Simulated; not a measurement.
# H3Pt36N slab: levels of theory

Aim: for H3Pt36N slab, compare levels of theory; the runs are relaxing the atoms, phonons and single point.

Program: an electronic-structure code. Level of theory: DFT PBE, scalar-relativistic, plane waves, PAW, and further levels as typed in the inputs. These are calculated values, not measurements.

### 1 The structure to begin with

It takes space group Cm (No. 8, monoclinic). Conventional cell: a = 14.418 Å, b = 8.324 Å, c = 23.797 Å, α = 90.00°, β = 90.00°, γ = 90.00°. Pt (site symmetry 1) is surrounded by 9 Pt at 2.77 Å. Pt (site symmetry m) has 9 Pt at 2.77 Å as nearest neighbours. Pt (site symmetry m) has 12 Pt at 2.77 Å as nearest neighbours. Pt (site symmetry 1) is surrounded by 12 Pt at 2.77 Å. Only part of the 27 independent sites is listed.

As a file:

```cif
data_structure
_symmetry_space_group_name_H-M 'P 1'
_symmetry_Int_Tables_number 1
_cell_length_a 8.3241
_cell_length_b 8.3241
_cell_length_c 23.7966
_cell_angle_alpha 90.000
_cell_angle_beta 90.000
_cell_angle_gamma 60.000
_cell_volume 1427.96
loop_
_atom_site_label
_atom_site_type_symbol
_atom_site_fract_x
_atom_site_fract_y
_atom_site_fract_z
_atom_site_occupancy
Pt1 Pt 0.00000 0.00000 0.35719 1
Pt2 Pt 0.33333 0.00000 0.35719 1
Pt3 Pt 0.66667 0.00000 0.35719 1
Pt4 Pt 0.00000 0.33333 0.35719 1
Pt5 Pt 0.33333 0.33333 0.35719 1
Pt6 Pt 0.66667 0.33333 0.35719 1
Pt7 Pt 0.00000 0.66667 0.35719 1
Pt8 Pt 0.33333 0.66667 0.35719 1
Pt9 Pt 0.66667 0.66667 0.35719 1
Pt10 Pt 0.11111 0.11111 0.45240 1
Pt11 Pt 0.44444 0.11111 0.45240 1
Pt12 Pt 0.77778 0.11111 0.45240 1
Pt13 Pt 0.11111 0.44444 0.45240 1
Pt14 Pt 0.44444 0.44444 0.45240 1
Pt15 Pt 0.77778 0.44444 0.45240 1
Pt16 Pt 0.11111 0.77778 0.45240 1
Pt17 Pt 0.44444 0.77778 0.45240 1
Pt18 Pt 0.77778 0.77778 0.45240 1
Pt19 Pt 0.88889 0.22222 0.54760 1
Pt20 Pt 0.22222 0.22222 0.54760 1
Pt21 Pt 0.55556 0.22222 0.54760 1
Pt22 Pt 0.88889 0.55556 0.54760 1
Pt23 Pt 0.22222 0.55556 0.54760 1
Pt24 Pt 0.55556 0.55556 0.54760 1
Pt25 Pt 0.88889 0.88889 0.54760 1
Pt26 Pt 0.22222 0.88889 0.54760 1
Pt27 Pt 0.55556 0.88889 0.54760 1
Pt28 Pt 0.00000 0.00000 0.64281 1
Pt29 Pt 0.33333 0.00000 0.64281 1
Pt30 Pt 0.66667 0.00000 0.64281 1
Pt31 Pt 0.00000 0.33333 0.64281 1
Pt32 Pt 0.33333 0.33333 0.64281 1
Pt33 Pt 0.66667 0.33333 0.64281 1
Pt34 Pt 0.00000 0.66667 0.64281 1
Pt35 Pt 0.33333 0.66667 0.64281 1
Pt36 Pt 0.66667 0.66667 0.64281 1
N1 N 0.50000 0.33333 0.74786 1
H1 H 0.43411 0.46512 0.76299 1
H2 H 0.43411 0.26744 0.76299 1
H3 H 0.63178 0.26744 0.76299 1
```

### 2 Relaxing the atoms: H3Pt36N slab, no spin

Contents of input.yaml:

```yaml
crystal:
  lattice:
    - [8.3240610281, 0.0, 0.0]
    - [4.1620305141, 7.208848313, 0.0]
    - [0.0, 0.0, 23.7965673689]
  atoms:
    - { symbol: Pt, position: [0.0, 0.0, 0.3571943746] }
    - { symbol: Pt, position: [0.3333333333, 0.0, 0.3571943746] }
    - { symbol: Pt, position: [0.6666666667, 0.0, 0.3571943746] }
    - { symbol: Pt, position: [0.0, 0.3333333333, 0.3571943746] }
    - { symbol: Pt, position: [0.3333333333, 0.3333333333, 0.3571943746] }
    - { symbol: Pt, position: [0.6666666667, 0.3333333333, 0.3571943746] }
    - { symbol: Pt, position: [0.0, 0.6666666667, 0.3571943746] }
    - { symbol: Pt, position: [0.3333333333, 0.6666666667, 0.3571943746] }
    - { symbol: Pt, position: [0.6666666667, 0.6666666667, 0.3571943746] }
    - { symbol: Pt, position: [0.1111111111, 0.1111111111, 0.4523981249] }
    - { symbol: Pt, position: [0.4444444444, 0.1111111111, 0.4523981249] }
    - { symbol: Pt, position: [0.7777777778, 0.1111111111, 0.4523981249] }
    - { symbol: Pt, position: [0.1111111111, 0.4444444444, 0.4523981249] }
    - { symbol: Pt, position: [0.4444444444, 0.4444444444, 0.4523981249] }
    - { symbol: Pt, position: [0.7777777778, 0.4444444444, 0.4523981249] }
    - { symbol: Pt, position: [0.1111111111, 0.7777777778, 0.4523981249] }
    - { symbol: Pt, position: [0.4444444444, 0.7777777778, 0.4523981249] }
    - { symbol: Pt, position: [0.7777777778, 0.7777777778, 0.4523981249] }
    - { symbol: Pt, position: [-0.1111111111, 0.2222222222, 0.5476018751] }
    - { symbol: Pt, position: [0.2222222222, 0.2222222222, 0.5476018751] }
    - { symbol: Pt, position: [0.5555555556, 0.2222222222, 0.5476018751] }
    - { symbol: Pt, position: [-0.1111111111, 0.5555555556, 0.5476018751] }
    - { symbol: Pt, position: [0.2222222222, 0.5555555556, 0.5476018751] }
    - { symbol: Pt, position: [0.5555555556, 0.5555555556, 0.5476018751] }
    - { symbol: Pt, position: [-0.1111111111, 0.8888888889, 0.5476018751] }
    - { symbol: Pt, position: [0.2222222222, 0.8888888889, 0.5476018751] }
    - { symbol: Pt, position: [0.5555555556, 0.8888888889, 0.5476018751] }
    - { symbol: Pt, position: [0.0, 0.0, 0.6428056254] }
    - { symbol: Pt, position: [0.3333333333, 0.0, 0.6428056254] }
    - { symbol: Pt, position: [0.6666666667, 0.0, 0.6428056254] }
    - { symbol: Pt, position: [0.0, 0.3333333333, 0.6428056254] }
    - { symbol: Pt, position: [0.3333333333, 0.3333333333, 0.6428056254] }
    - { symbol: Pt, position: [0.6666666667, 0.3333333333, 0.6428056254] }
    - { symbol: Pt, position: [0.0, 0.6666666667, 0.6428056254] }
    - { symbol: Pt, position: [0.3333333333, 0.6666666667, 0.6428056254] }
    - { symbol: Pt, position: [0.6666666667, 0.6666666667, 0.6428056254] }
    - { symbol: "N", position: [0.5, 0.3333333333, 0.7478627944] }
    - { symbol: H, position: [0.4341087537, 0.465115826, 0.7629910267] }
    - { symbol: H, position: [0.4341093126, 0.267441528, 0.7629910267] }
    - { symbol: H, position: [0.6317824927, 0.2674432049, 0.7629910267] }
scf:
  occupations: { method: gaussian, width: 0.1 }
output:
  forces: true
  write_density: true
  write_potential: true
  elf: true
  volumetric_format: npy
hamiltonian:
  xc: pbe
kpoints:
  mp_grid: { grid: [4, 4, 1] }
efield:
  axis: 3
  dipole_correction: true
relax:
  f_tol: 0.01
  max_steps: 80
  constraints:
    - { sites: [0, 1, 2, 3, 4, 5, 6, 7, 8, 9, 10, 11, 12, 13, 14, 15, 16, 17] }
    - { site: 36, fix: xy }
  escape_saddle: false
```

Run with:

```
> dft run input.yaml --threads 8 --pin off --max-ram 15360MiB --backend cpu --events-out ev --progress --plain --runs-dir out
```

Standard output:

```text
[... 103 lines left out ...]
  atom  25  Pt    -0.00108777    -0.00004981     0.00138610
  atom  26  Pt    -0.00000000    -0.00198852     0.00123475
  atom  27  Pt     0.00108777    -0.00004981     0.00138610
  atom  28  Pt    -0.00081751     0.00137304    -0.00169352
  atom  29  Pt     0.00081751     0.00137304    -0.00169352
  atom  30  Pt     0.00000000     0.00483426     0.00012087
  atom  31  Pt    -0.00000000    -0.00037701    -0.00137883
  atom  32  Pt     0.00383944     0.00069190     0.00180747
  atom  33  Pt    -0.00383944     0.00069190     0.00180747
  atom  34  Pt     0.00118270    -0.00123655    -0.00099610
  atom  35  Pt    -0.00000000    -0.00514441     0.00047871
  atom  36  Pt    -0.00118270    -0.00123655    -0.00099610
  atom  37  N     -0.00000000    -0.01037363    -0.00804590
  atom  38  H     -0.00000000    -0.00146637     0.00416615
  atom  39  H      0.00310615     0.00146475     0.00403331
  atom  40  H     -0.00310615     0.00146475     0.00403331
  max |Σ_I F_I| component: 1.10e-5 eV/Å
--- Band table (eV; the first three rows and the last of 7) ---
[... 4 lines left out ...]
--- Relaxed structure (6 steps of the walk, 5 accepted, 0 SCFs on fresh bases) ---
  F+E_penalty+E_count = -451250.97478575 eV   max|allowed force component| = 8.046e-3 eV/Å
  atoms:
    - { symbol: Pt, position: [1.6666631789952864e-11, 0.0, 0.3571943746] }
    - { symbol: Pt, position: [0.3333333333166666, 0.0, 0.3571943746] }
    - { symbol: Pt, position: [0.6666666666666666, 0.0, 0.3571943746] }
    - { symbol: Pt, position: [1.6666640290097234e-11, 0.33333333330000003, 0.3571943746] }
    - { symbol: Pt, position: [0.3333333333166666, 0.33333333330000003, 0.3571943746] }
    - { symbol: Pt, position: [0.6666666667166666, 0.33333333330000003, 0.3571943746] }
    - { symbol: Pt, position: [-3.33333360913457e-11, 0.6666666667, 0.3571943746] }
    - { symbol: Pt, position: [0.33333333331666665, 0.6666666667, 0.3571943746] }
    - { symbol: Pt, position: [0.6666666666666666, 0.6666666667, 0.3571943746] }
    - { symbol: Pt, position: [0.1111111111166666, 0.11111111110000003, 0.45239812490000003] }
    - { symbol: Pt, position: [0.4444444444166666, 0.11111111110000002, 0.45239812490000003] }
    - { symbol: Pt, position: [0.7777777778166667, 0.11111111110000002, 0.45239812490000003] }
    - { symbol: Pt, position: [0.11111111111666655, 0.4444444444, 0.45239812490000003] }
    - { symbol: Pt, position: [0.44444444446666653, 0.44444444440000014, 0.45239812490000003] }
    - { symbol: Pt, position: [0.7777777778166666, 0.4444444444000001, 0.45239812490000003] }
    - { symbol: Pt, position: [0.1111111111166666, 0.7777777778, 0.45239812490000003] }
    - { symbol: Pt, position: [0.4444444444166666, 0.7777777778, 0.45239812490000003] }
    - { symbol: Pt, position: [0.7777777777666665, 0.7777777778, 0.45239812490000003] }
    - { symbol: Pt, position: [-0.11137799801142285, 0.2223443385186461, 0.5494562777319166] }
    - { symbol: Pt, position: [0.22236699282611008, 0.2223443385186461, 0.5494562777319166] }
    - { symbol: Pt, position: [0.5557007152311932, 0.22193190287094663, 0.548733387903716] }
    - { symbol: Pt, position: [-0.11092067829888322, 0.5551746899310996, 0.5491506395016272] }
    - { symbol: Pt, position: [0.2224356055975737, 0.555134640179049, 0.5490594112237877] }
    - { symbol: Pt, position: [0.5557630875567103, 0.5551346401790492, 0.5490594112237877] }
    - { symbol: Pt, position: [-0.11059426308928505, 0.8885004939275394, 0.5489294918009994] }
    - { symbol: Pt, position: [0.22200681335389894, 0.8893197066255354, 0.5488543407741786] }
    - { symbol: Pt, position: [0.5554271024950791, 0.8885004939275394, 0.5489294918009994] }
    - { symbol: Pt, position: [0.00045584147032402144, -0.0007120688140596452, 0.6471911620210454] }
    - { symbol: Pt, position: [0.33358956067706885, -0.000712068814059645, 0.6471911620210454] }
    - { symbol: Pt, position: [0.6676513204057769, -0.001969307478220636, 0.6463361362128704] }
    - { symbol: Pt, position: [0.00018342772412752173, 0.3329664778850783, 0.6474392007335293] }
    - { symbol: Pt, position: [0.33438367108994616, 0.33264952574161166, 0.6472571194972264] }
    - { symbol: Pt, position: [0.6663001365017756, 0.3326495257416116, 0.6472571194972264] }
    - { symbol: Pt, position: [0.00022214041785417749, 0.6659653244314324, 0.6470751829904082] }
    - { symbol: Pt, position: [0.3329980913888935, 0.6673371505555462, 0.6464771361034145] }
    - { symbol: Pt, position: [0.6671458684840466, 0.6659653244314325, 0.6470751829904082] }
    - { symbol: N, position: [0.5000000000166667, 0.33333333330000003, 0.763511287893161] }
    - { symbol: H, position: [0.4331278457406553, 0.4670776418520225, 0.7773692667651503] }
    - { symbol: H, position: [0.4333960350553615, 0.26725328185966496, 0.7783242025871819] }
    - { symbol: H, position: [0.632684016418307, 0.26725328185966496, 0.7783242025871819] }
```

Run time: 6.4 min. Hardware: 8 threads of Intel Xeon Platinum 8488C (Sapphire Rapids), shared host; peak memory 12 GiB.

Step by step:

```csv
step,E - E(step 1) (eV/cell),largest force component (eV/Å)
1,0.0000,0.4728
2,-0.1138,0.3238
3,-0.2021,0.0949
4,-0.2060,0.0275
5,-0.2052,0.1692
6,-0.2062,0.0080
```

Step 1 is the start. Step 5 was tried and not accepted.

A dipole layer in the vacuum cancels the field that periodic copies would set up if the slab's two faces differ.

Atoms 1, 2, 3, 4, 5, 6, 7, 8, 9, 10, 11, 12, 13, 14, 15, 16, 17, 18, counted from 1, stay fixed.

Density in a lattice plane of the grid's cell (edges 8.32 and 23.80 Å, at 0.333 of the third edge), which holds Pt and N.

Values in e/Å³, 12 rows by 6 columns:
```
0.00 0.00 0.00 0.00 0.00 0.00
0.00 0.00 0.01 0.03 0.01 0.00
0.01 0.00 0.07 3.73 0.07 0.00
7.74 0.29 7.66 0.29 7.66 0.29
0.25 0.49 0.25 0.47 0.25 0.49
0.13 0.37 0.13 0.38 0.13 0.37
0.30 0.44 0.30 0.44 0.30 0.44
5.86 0.26 5.86 0.26 5.86 0.26
0.00 0.00 0.00 0.00 0.00 0.00
0.00 0.00 0.00 0.00 0.00 0.00
0.00 0.00 0.00 0.00 0.00 0.00
0.00 0.00 0.00 0.00 0.00 0.00
```
Columns run along the first of these edges and rows up along the second, over one cell in 6 and 12 even steps from the bottom left corner. Atoms in the plane (fractional): Pt at (0.00, 0.36), Pt at (0.33, 0.36), Pt at (0.67, 0.36), Pt at (0.00, 0.65), Pt at (0.33, 0.65), Pt at (0.67, 0.65), N at (0.50, 0.76).

ELF in the same plane.

Ten even steps from ' ' (0.00) to '@' (0.74):
```
                
                
      ..::..    
      @@%%@@    
      ##%%##    
--::--::..::--::
%%==##@@==@@##==
--::----::----::
--++----**----++
..--::..--..::--
--++----**----++
==----==::==----
%%==##@@==@@##==
--::::--::--::::
                
                
                
                
                
                
```
Columns run along the first of these edges and rows up along the second, over one cell in 8 and 20 even steps from the bottom left corner. Atoms in the plane (fractional): Pt at (0.00, 0.36), Pt at (0.33, 0.36), Pt at (0.67, 0.36), Pt at (0.00, 0.65), Pt at (0.33, 0.65), Pt at (0.67, 0.65), N at (0.50, 0.76).

Both are smooth fields of the valence electrons: close to the nuclei they are not physical.

Maxima of ELF outside the ion cores: 1.00 at H; 0.93 beside N, off the lines to its neighbours, 0.8 Å from N.

### 3 Phonons

It takes the final geometry of step 2.

Contents of input.yaml:

```yaml
crystal:
  lattice:
    - [8.3240610281, 0.0, 0.0]
    - [4.1620305141, 7.208848313, 0.0]
    - [0.0, 0.0, 23.7965673689]
  atoms:
    - { symbol: Pt, position: [0.0, 0.0, 0.3571943746] }
    - { symbol: Pt, position: [0.3333333333, 0.0, 0.3571943746] }
    - { symbol: Pt, position: [0.6666666667, 0.0, 0.3571943746] }
    - { symbol: Pt, position: [0.0, 0.3333333333, 0.3571943746] }
    - { symbol: Pt, position: [0.3333333333, 0.3333333333, 0.3571943746] }
    - { symbol: Pt, position: [0.6666666667, 0.3333333333, 0.3571943746] }
    - { symbol: Pt, position: [0.0, 0.6666666667, 0.3571943746] }
    - { symbol: Pt, position: [0.3333333333, 0.6666666667, 0.3571943746] }
    - { symbol: Pt, position: [0.6666666667, 0.6666666667, 0.3571943746] }
    - { symbol: Pt, position: [0.1111111111, 0.1111111111, 0.4523981249] }
    - { symbol: Pt, position: [0.4444444444, 0.1111111111, 0.4523981249] }
    - { symbol: Pt, position: [0.7777777778, 0.1111111111, 0.4523981249] }
    - { symbol: Pt, position: [0.1111111111, 0.4444444444, 0.4523981249] }
    - { symbol: Pt, position: [0.4444444445, 0.4444444444, 0.4523981249] }
    - { symbol: Pt, position: [0.7777777778, 0.4444444444, 0.4523981249] }
    - { symbol: Pt, position: [0.1111111111, 0.7777777778, 0.4523981249] }
    - { symbol: Pt, position: [0.4444444444, 0.7777777778, 0.4523981249] }
    - { symbol: Pt, position: [0.7777777778, 0.7777777778, 0.4523981249] }
    - { symbol: Pt, position: [-0.111377998, 0.2223443385, 0.5494562777] }
    - { symbol: Pt, position: [0.2223669928, 0.2223443385, 0.5494562777] }
    - { symbol: Pt, position: [0.5557007152, 0.2219319029, 0.5487333879] }
    - { symbol: Pt, position: [-0.1109206783, 0.5551746899, 0.5491506395] }
    - { symbol: Pt, position: [0.2224356056, 0.5551346402, 0.5490594112] }
    - { symbol: Pt, position: [0.5557630876, 0.5551346402, 0.5490594112] }
    - { symbol: Pt, position: [-0.1105942631, 0.8885004939, 0.5489294918] }
    - { symbol: Pt, position: [0.2220068134, 0.8893197066, 0.5488543408] }
    - { symbol: Pt, position: [0.5554271025, 0.8885004939, 0.5489294918] }
    - { symbol: Pt, position: [0.0004558415, -0.0007120688, 0.647191162] }
    - { symbol: Pt, position: [0.3335895607, -0.0007120688, 0.647191162] }
    - { symbol: Pt, position: [0.6676513204, -0.0019693075, 0.6463361362] }
    - { symbol: Pt, position: [0.0001834277, 0.3329664779, 0.6474392007] }
    - { symbol: Pt, position: [0.3343836711, 0.3326495257, 0.6472571195] }
    - { symbol: Pt, position: [0.6663001365, 0.3326495257, 0.6472571195] }
    - { symbol: Pt, position: [0.0002221404, 0.6659653244, 0.647075183] }
    - { symbol: Pt, position: [0.3329980914, 0.6673371506, 0.6464771361] }
    - { symbol: Pt, position: [0.6671458685, 0.6659653244, 0.647075183] }
    - { symbol: "N", position: [0.5, 0.3333333333, 0.7635112879] }
    - { symbol: H, position: [0.4331278457, 0.4670776419, 0.7773692668] }
    - { symbol: H, position: [0.4333960351, 0.2672532819, 0.7783242026] }
    - { symbol: H, position: [0.6326840164, 0.2672532819, 0.7783242026] }
scf:
  occupations: { method: gaussian, width: 0.1 }
output: {}
hamiltonian:
  xc: pbe
kpoints:
  mp_grid: { grid: [4, 4, 1] }
efield:
  axis: 3
  dipole_correction: true
phonons:
  method: fd
  supercell: [1, 1, 1]
  amplitude: 0.015
  rigid_motions: translations
  displaced_sites: [36, 37, 38, 39]
```

Run with:

```
> dft run input.yaml --threads 8 --pin off --max-ram 15360MiB --backend cpu --events-out ev --progress --plain --runs-dir out
```

Standard output (excerpt; [...] marks lines left out):

```text
Warning: RAYON_NUM_THREADS=8 ignored (pool sized by the plan → 8); use --threads N
[...]
Pseudopotentials: kind: paw
Pseudopotential: Pt, paw, valence charge 18, recommended cutoff 420 eV (normal), Pt.paw
Pseudopotential: N, paw, valence charge 5, recommended cutoff 420 eV (normal), N.paw
Pseudopotential: H, paw, valence charge 1, recommended cutoff 420 eV (normal), H.paw
Functional definition: PBE
[...]
Crystal: 40 atoms, lattice volume = 1427.958 Å³
Basis set: ecut = 420 eV, 27859 PW (Γ), exchange–correlation on 120×120×320 points (8 copies of the dense FFT grid, shifted against one another)
Bands: 394, of which v1, the nominal top of the filled ones, is band 328 counted from 1 (327 counted from 0)
Symmetry: 2 space group operations
k-points: 7 of 16 (time reversal used)
[...]
  force constants formed among 4 of 40 sites (N 36, H 37, H 38, H 39); the other 36 at rest. The modes move the named sites alone.
  the frequencies, the zero-point energy and the sums are of the block with the acoustic sum rule laid on its rows. Row sums over every site: 1.1e-4 eV/Å² at the most
  transpose residual: 3.6e-2 eV/Å²
  largest component of a force at the reference: 1.0e-2 eV/Å on a named site, 5.0e-1 eV/Å on a site at rest
  frequencies among the named sites at Γ of the cell (cm⁻¹): -134.74 -33.10 48.78 97.31 186.06 222.30 911.83 1587.79 1589.36 3399.11 3542.12 3548.31
  unstable modes among the named sites: 2
  frequencies as built, with no sum rule (cm⁻¹): -134.75 -33.18 48.73 97.29 185.99 222.25 911.81 1587.79 1589.36 3399.11 3542.12 3548.31
  zero-point energy: 0.938125 eV/cell   skipped modes (ω ≤ 0): 2, of them read as no rigid motion or as one in doubt: 2 (2.000e0 modes/cell left out, lowest -134.74 cm⁻¹)
  not written: the harmonic force-constant file, the file of eigenvectors (these modes' are written with the force constants), the density of states and the dispersion, which are of every site
```

Run time: 18 min. Hardware: 8 threads of Intel Xeon Platinum 8488C (Sapphire Rapids), shared host; peak memory 11 GiB.

### 4 Single point: LDA

It takes the final geometry of step 2.

Edit input.yaml of step 3 so:

```diff
@@ -48,5 +48,6 @@
   occupations: { method: gaussian, width: 0.1 }
-output: {}
+output:
+  forces: true
 hamiltonian:
-  xc: pbe
+  xc: lda
 kpoints:
@@ -56,7 +57 @@
   dipole_correction: true
-phonons:
-  method: fd
-  supercell: [1, 1, 1]
-  amplitude: 0.015
-  rigid_motions: translations
-  displaced_sites: [36, 37, 38, 39]
```

Run with:

```
> dft run input.yaml --threads 8 --pin off --max-ram 15360MiB --backend cpu --events-out ev --progress --plain --runs-dir out
```

Standard output (excerpt; [...] marks lines left out):

```text
Warning: RAYON_NUM_THREADS=8 ignored (pool sized by the plan → 8); use --threads N
[...]
[... 4 set-up lines as earlier in the session ...]
Functional definition: SPW92
[...]
Crystal: 40 atoms, lattice volume = 1427.958 Å³
Basis set: ecut = 420 eV, 27859 PW (Γ)
Bands: 393, of which v1, the nominal top of the filled ones, is band 328 counted from 1 (327 counted from 0)
[... 1 set-up line as earlier in the session ...]
Space group: Cm (ITA 8), of the structure as read, at distance tolerance 1.1e-4 Å
k-points: 7 of 16 (time reversal used)
[...]
SCF converged after 12 iterations
Free energy (F): -441225.879944 eV
[...]
E sigma→0 (E₀):  -441225.742382 eV
Entropy (-TS):   -0.275123 eV (-6.878 meV/atom)
Fermi energy:    5.472381 eV
Dipole field:    D = 0.057909 V/Å  (p = 0.456979 e·Å, saw-weighted, corrected)
Work function:   Φ+ = 4.7150 eV   Φ− = 6.0930 eV
Levels:          The Fermi level and band energies are counted from a zero that moves with the ramp; work functions are not
[...]
--- Forces (eV/Å), atoms counted from 1 ---
  atom   1  Pt     0.01095353     0.00396937     0.23908076
  atom   2  Pt    -0.01095353     0.00396937     0.23908076
  atom   3  Pt    -0.00000000    -0.00604228     0.25482603
  atom   4  Pt    -0.00000000    -0.01289106     0.27480327
  atom   5  Pt     0.00292677     0.00370349     0.25974633
  atom   6  Pt    -0.00292677     0.00370349     0.25974633
  atom   7  Pt    -0.00181329     0.00573622     0.26527246
  atom   8  Pt     0.00000000     0.00293959     0.26536063
[...]
```

It took 48 s on 8 threads of Intel Xeon Platinum 8488C (Sapphire Rapids), shared host; peak memory 10 GiB.

(Part 1 of 2 ends here.)
